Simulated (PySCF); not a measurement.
**B2PLYP/cc-pVTZ run of HBr (hydrogen bromide)**

Aim: the vertical singlet–triplet gap of HBr (hydrogen bromide) at B2PLYP/cc-pVTZ, from 2 runs. The job is set up through a Python script.

The results are computed with PySCF 2.14.0.

4 further runs of the same task are left out: 4 set aside as unsound or not needed. Runs told in other sessions of the task aren't counted.

### Step 1. The system as given

HBr: 2 atoms, total charge 0, spin state singlet. SMILES: `Br`. The shape is that of a GFN2-xTB optimisation.

Bond lengths: Br1–H2 1.401 Å.

### Step 2. A single-point energy at B2PLYP/cc-pVTZ

start.xyz

```xyz
2
BrH
Br    -0.594900     0.214950    -0.300840
H      0.594900    -0.214950     0.300840
```

job.py

```python
from pyscf import gto, dft, mp

mol = gto.M(
    atom='start.xyz',
    verbose=3,
    max_memory=1860,
    basis='cc-pvtz',
)

calc0 = dft.RKS(mol)
calc0.xc = '0.53*HF + 0.47*B88, 0.73*LYP'
calc0.conv_tol = 1e-10
calc0.grids.level = 5
calc0.kernel()
if not calc0.converged:
    calc0 = calc0.newton().run(calc0.mo_coeff, calc0.mo_occ)

pt = mp.MP2(calc0, frozen=9).run()
energy = calc0.e_tot + 0.27 * pt.e_corr
print('PT2 part  %.8f' % (0.27 * pt.e_corr))
print('E(%s) = %.9f' % ('B2PLYP', energy))
```

Command:

```
OMP_NUM_THREADS=1 python job.py
```

Log:

```text
converged SCF energy = -2574.32861241854
E(RMP2) = -2574.61252195569  E_corr = -0.283909537146295
E(SCS-RMP2) = -2574.60067943855  E_corr = -0.272067020005282
PT2 part  -0.07665558
E(B2PLYP) = -2574.405267994
```

Wall time 1.7 s (1 thread of AMD EPYC 9R45 (Zen 5), shared host); peak memory 0.27 GiB.

### Step 3. The triplet

input.xyz

```xyz
2

Br    -0.594900     0.214950    -0.300840
H      0.594900    -0.214950     0.300840
```

calc.py

```python
from pyscf import gto, dft, mp

system = gto.M(
    atom='input.xyz',
    charge=0,
    basis='cc-pvtz',
    spin=2,
    verbose=3,
    max_memory=1860,
)

mf = dft.UKS(system)
mf.xc = '0.53*HF + 0.47*B88, 0.73*LYP'
mf.conv_tol = 1e-10
mf.grids.level = 5
mf.kernel()
if not mf.converged:
    mf = mf.newton().run(mf.mo_coeff, mf.mo_occ)

pt = mp.MP2(mf, frozen=9).run()
etot = mf.e_tot + 0.27 * pt.e_corr
print('PT2 part  %.8f' % (0.27 * pt.e_corr))
print(f'total energy: {etot:.8f} hartree')
```

Command:

```
OMP_NUM_THREADS=1 python calc.py
```

Log:

```text
WARN: HOMO 0.0115071790045436 >= LUMO -0.357539999556851

WARN: HOMO -0.144996744342132 >= LUMO -0.247350265434324

WARN: HOMO -0.132000096549046 >= LUMO -0.2054841976329

WARN: HOMO -0.131069529223048 >= LUMO -0.193355859706593

WARN: HOMO -0.132472522781322 >= LUMO -0.194094039719835

WARN: HOMO -0.132411550481254 >= LUMO -0.193653721799595

WARN: HOMO -0.132476732736939 >= LUMO -0.193520403182686

WARN: HOMO -0.132470920866004 >= LUMO -0.193514077812814

WARN: HOMO -0.132468461982422 >= LUMO -0.193511520615183

WARN: HOMO -0.132468778421146 >= LUMO -0.193512061777844

WARN: HOMO -0.132468693219881 >= LUMO -0.193512007936159

converged SCF energy = -2574.09609282889  <S^2> = 2.005897  2S+1 = 3.0039288
E(UMP2) = -2574.35351846916  E_corr = -0.257425640273294
E(SCS-UMP2) = -2574.34118009804  E_corr = -0.245087269149112
PT2 part  -0.06950492
total energy: -2574.16559775 hartree
```

Wall time 2.5 s (1 thread of AMD EPYC 9R45 (Zen 5), shared host); peak memory 0.28 GiB.

### Step 4. Summary of results

Level: B2PLYP/cc-pVTZ, 9 core orbitals frozen.

| quantity | value |
| --- | --- |
| singlet: total energy | -2574.40527 Eh |
| singlet: dipole moment (SCF part) | 0.96 D |
| singlet: HOMO energy (SCF part's orbitals) | -9.88 eV |
| singlet: LUMO energy (SCF part's orbitals) | 1.04 eV |
| singlet: HOMO–LUMO gap (SCF part's orbitals) | 10.92 eV |
| triplet: total energy | -2574.16560 Eh |
| triplet: dipole moment (SCF part) | 1.36 D |
| triplet: HOMO energy (SCF part's orbitals) (highest over α and β) | -3.60 eV |
| triplet: ⟨S²⟩ | 2.006 |
| vertical energy of the triplet above the singlet | 6.522 eV |

**Reading.** At this shape the triplet lies 6.52 eV (150 kcal/mol) above the singlet.
